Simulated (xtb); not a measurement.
# C2H9NSeSi (SMILES CN[SiH2]C[SeH]): GFN0-xTB

What is the energy change on altering one bond length of C2H9NSeSi at GFN0-xTB? 

The calculation is run with xtb 6.7.1.

19 further runs of the same task are left out: 19 set aside as unsound or not needed.

### 1 The molecule

C2H9NSeSi: 14 atoms, total charge 0, spin state singlet. SMILES: `CN[SiH2]C[SeH]`. Geometry: a GFN2-xTB relaxation, a rough one for these elements and not checked as a minimum. This is one conformer, not always the lowest.

Bond lengths: C1–N2 1.446 Å, N2–Si3 1.713 Å, Si3–C4 1.908 Å, C4–Se5 1.966 Å, C1–H6 1.088 Å, C1–H7 1.095 Å, C1–H8 1.091 Å, N2–H9 1.009 Å, Si3–H10 1.464 Å, Si3–H11 1.475 Å, C4–H12 1.090 Å, C4–H13 1.090 Å, Se5–H14 1.443 Å. Some angles: C1–N2–Si3 125.8°, N2–Si3–C4 108.6°, Si3–C4–Se5 114.5°, C1–N2–H9 111.4°, Si3–N2–H9 116.8°, N2–C1–H6 109.1°, N2–C1–H7 112.7°, N2–C1–H8 109.8°, N2–Si3–H10 104.7°, N2–Si3–H11 117.5°.

### 2 Energy and gradient at GFN0-xTB

The input, xcontrol:

```
$chrg 0
$spin 0
$end
```

The input, start.xyz:

```xyz
14
start
C     -1.35364    -0.22120     1.31259
N      0.04002    -0.57232     1.15029
Si     0.83790    -0.84307    -0.34145
C      0.28161     0.49736    -1.57980
Se     0.34513     2.33181    -0.87660
H     -1.65334     0.43009     0.49452
H     -2.01139    -1.09685     1.31766
H     -1.49110     0.32197     2.24893
H      0.38875    -1.07770     1.95105
H      2.26158    -0.69164    -0.03448
H      0.57490    -2.11979    -1.03175
H      0.89734     0.47556    -2.47840
H     -0.75356     0.35766    -1.89037
H      1.63581     2.20813    -0.24220
```

Launch:

```bash
$ xtb --gfn0 --input xcontrol --grad -- start.xyz > run.log
```

Log:

```text
* xtb version 6.7.1
[...]
[WARNING] Please study the warnings concerning your input carefully
-1- prog_main_parseArguments: The use of '--gfn0' is discouraged, please use '--gfn 0' next time
########################################################################
[...]
          :  # basis functions                  50          :
[...]
          :  # electrons                        32          :
[...]
 Zeroth order Hamiltonian       ...        0 min,  0.000 sec (  8.912%)
[...]
         ::                     SUMMARY                     ::
         :::::::::::::::::::::::::::::::::::::::::::::::::::::
         :: total energy             -17.248867978945 Eh    ::
         :: gradient norm              0.026955515527 Eh/a0 ::
         :: HOMO-LUMO gap              3.921714911578 eV    ::
         ::.................................................::
         :: H0 energy                -17.301941243376 Eh    ::
         :: repulsion energy           0.191161826778 Eh    ::
         :: electrostat energy        -0.120988805430 Eh    ::
         :: -> Gsolv                   0.000000000000 Eh    ::
         ::    -> Gsasa                0.000000000000 Eh    ::
         ::    -> Gshift               0.000000000000 Eh    ::
         :: dispersion energy         -0.004387320803 Eh    ::
         :: short-range corr.         -0.012712436114 Eh    ::
         :: add. restraining           0.000000000000 Eh    ::
         :: total charge              -0.000000000000 e     ::
         :::::::::::::::::::::::::::::::::::::::::::::::::::::
[...]
        16        2.0000           -0.3986842             -10.8487 (HOMO)
        17                         -0.2545638              -6.9270 (LUMO)
[...]
     #   Z          covCN         q      C6AA      α(0)
     1   6 C        3.706     0.103    21.277     6.671
     2   7 N        2.588    -1.006    50.969    10.688
     3  14 Si       3.612     0.664   132.529    21.328
     4   6 C        3.688    -0.306    30.240     7.961
     5  34 Se       1.950    -0.251   236.036    26.843
     6   1 H        0.925     0.092     1.856     2.130
     7   1 H        0.924     0.053     2.285     2.364
     8   1 H        0.924     0.074     2.041     2.234
     9   1 H        0.861     0.372     0.534     1.144
    10   1 H        0.918    -0.081     4.947     3.479
    11   1 H        0.915    -0.100     5.555     3.686
    12   1 H        0.925     0.114     1.662     2.016
    13   1 H        0.925     0.133     1.513     1.923
    14   1 H        0.925     0.140     1.462     1.891
[...]
     #   Z sym  total        # sym  WBO       # sym  WBO       # sym  WBO
 ---------------------------------------------------------------------------
     1   6 C    3.943 --     8 H    0.982     7 H    0.981     2 N    0.978
                             6 H    0.976
     2   7 N    3.015 --     3 Si   1.037     1 C    0.978     9 H    0.955
     3  14 Si   3.885 --     2 N    1.037     4 C    0.910    10 H    0.891
                            11 H    0.890
     4   6 C    3.879 --     5 Se   1.020    12 H    0.953    13 H    0.951
                             3 Si   0.910
     5  34 Se   2.070 --     4 C    1.020    14 H    0.968
     6   1 H    0.985 --     1 C    0.976
     7   1 H    0.988 --     1 C    0.981
     8   1 H    0.990 --     1 C    0.982
     9   1 H    0.969 --     2 N    0.955
    10   1 H    0.916 --     3 Si   0.891
[...]
          | TOTAL ENERGY              -17.248867978945 Eh   |
          | GRADIENT NORM               0.026955515527 Eh/α |
          | HOMO-LUMO GAP               3.921714911578 eV   |
           -------------------------------------------------
[...]
```

Standard error:

```text
normal termination of xtb
```

Wall time 0.029 s (1 thread of Intel Xeon Platinum 8488C (Sapphire Rapids), shared host).

### 3 The distorted shape

The input, input.xyz:

```xyz
14
C2H9NSeSi
C     -1.47330800    -0.18059200     1.53632400
N     -0.07964800    -0.53171200     1.37402400
Si     0.83790000    -0.84307000    -0.34145000
C      0.28161000     0.49736000    -1.57980000
Se     0.34513000     2.33181000    -0.87660000
H     -1.77300800     0.47069800     0.71825400
H     -2.13105800    -1.05624200     1.54139400
H     -1.61076800     0.36257800     2.47266400
H      0.26908200    -1.03709200     2.17478400
H      2.26158000    -0.69164000    -0.03448000
H      0.57490000    -2.11979000    -1.03175000
H      0.89734000     0.47556000    -2.47840000
H     -0.75356000     0.35766000    -1.89037000
H      1.63581000     2.20813000    -0.24220000
```

Launch:

```bash
$ xtb input.xyz --grad --gfn 0 --json -P 1 > run.log
```

Log:

```text
* xtb version 6.7.1
[...]
          :  # basis functions                  50          :
[...]
          :  # electrons                        32          :
[...]
 Zeroth order Hamiltonian       ...        0 min,  0.000 sec (  9.923%)
[...]
         ::                     SUMMARY                     ::
         :::::::::::::::::::::::::::::::::::::::::::::::::::::
         :: total energy             -17.237012217353 Eh    ::
         :: gradient norm              0.044381820345 Eh/a0 ::
         :: HOMO-LUMO gap              3.827853908999 eV    ::
         ::.................................................::
         :: H0 energy                -17.281723108288 Eh    ::
         :: repulsion energy           0.175817795492 Eh    ::
         :: electrostat energy        -0.114083556796 Eh    ::
         :: -> Gsolv                   0.000000000000 Eh    ::
         ::    -> Gsasa                0.000000000000 Eh    ::
         ::    -> Gshift               0.000000000000 Eh    ::
         :: dispersion energy         -0.004268807185 Eh    ::
         :: short-range corr.         -0.012754540575 Eh    ::
         :: add. restraining           0.000000000000 Eh    ::
         :: total charge              -0.000000000000 e     ::
         :::::::::::::::::::::::::::::::::::::::::::::::::::::
[...]
        16        2.0000           -0.3987338             -10.8501 (HOMO)
        17                         -0.2580628              -7.0222 (LUMO)
[...]
     #   Z          covCN         q      C6AA      α(0)
     1   6 C        3.682     0.086    21.632     6.736
     2   7 N        2.550    -0.930    47.286    10.293
     3  14 Si       3.549     0.613   135.090    21.607
     4   6 C        3.688    -0.316    30.504     7.996
     5  34 Se       1.950    -0.250   235.998    26.841
     6   1 H        0.925     0.095     1.829     2.115
     7   1 H        0.924     0.056     2.247     2.344
     8   1 H        0.924     0.073     2.048     2.238
     9   1 H        0.860     0.363     0.553     1.165
    10   1 H        0.918    -0.083     5.019     3.504
    11   1 H        0.915    -0.099     5.536     3.680
    12   1 H        0.925     0.118     1.629     1.996
    13   1 H        0.925     0.136     1.490     1.909
    14   1 H        0.925     0.138     1.473     1.898
[...]
     #   Z sym  total        # sym  WBO       # sym  WBO       # sym  WBO
 ---------------------------------------------------------------------------
     1   6 C    3.942 --     2 N    0.982     7 H    0.980     8 H    0.980
                             6 H    0.979
     2   7 N    2.787 --     1 C    0.982     9 H    0.964     3 Si   0.780
     3  14 Si   3.634 --     4 C    0.916    10 H    0.891    11 H    0.889
                             2 N    0.780
     4   6 C    3.884 --     5 Se   1.019    12 H    0.951    13 H    0.950
                             3 Si   0.916
     5  34 Se   2.069 --     4 C    1.019    14 H    0.968
     6   1 H    0.989 --     1 C    0.979
     7   1 H    0.989 --     1 C    0.980
     8   1 H    0.990 --     1 C    0.980
     9   1 H    0.973 --     2 N    0.964
    10   1 H    0.924 --     3 Si   0.891
[...]
          | TOTAL ENERGY              -17.237012217353 Eh   |
          | GRADIENT NORM               0.044381820345 Eh/α |
          | HOMO-LUMO GAP               3.827853908999 eV   |
           -------------------------------------------------
[...]
```

Standard error:

```text
normal termination of xtb
```

Wall time 0.029 s (1 thread of Intel Xeon Platinum 8488C (Sapphire Rapids), shared host).

### 4 What came out

At GFN0-xTB:

```
                                                          quantity          value
                                         first shape: total energy   -17.24887 Eh
                                        first shape: dipole moment         2.19 D
                                          first shape: HOMO energy      -10.85 eV
                                          first shape: LUMO energy       -6.93 eV
                                        first shape: HOMO–LUMO gap        3.92 eV
                                    first shape: dispersion energy  -11.52 kJ/mol
                             first shape: largest force on an atom     0.904 eV/Å
                       first shape: mean polarisability (D4 model)     94.4 bohr³
                                     distorted shape: total energy   -17.23701 Eh
                                    distorted shape: dipole moment         2.71 D
                                      distorted shape: HOMO energy      -10.85 eV
                                      distorted shape: LUMO energy       -7.02 eV
                                    distorted shape: HOMO–LUMO gap        3.83 eV
                                distorted shape: dispersion energy  -11.21 kJ/mol
                         distorted shape: largest force on an atom     1.800 eV/Å
                   distorted shape: mean polarisability (D4 model)     94.3 bohr³
energy change with the N2–Si3 bond stretched from 1.713 to 1.970 Å       0.323 eV
```

With the N2–Si3 bond stretched from 1.713 to 1.970 Å the energy rises by 0.32 eV (7.4 kcal/mol). The first shape isn't relaxed at this level, so the change isn't measured from a minimum. The largest force (first shape) is 0.90 eV/Å: the shape isn't a stationary point for this species at this level.
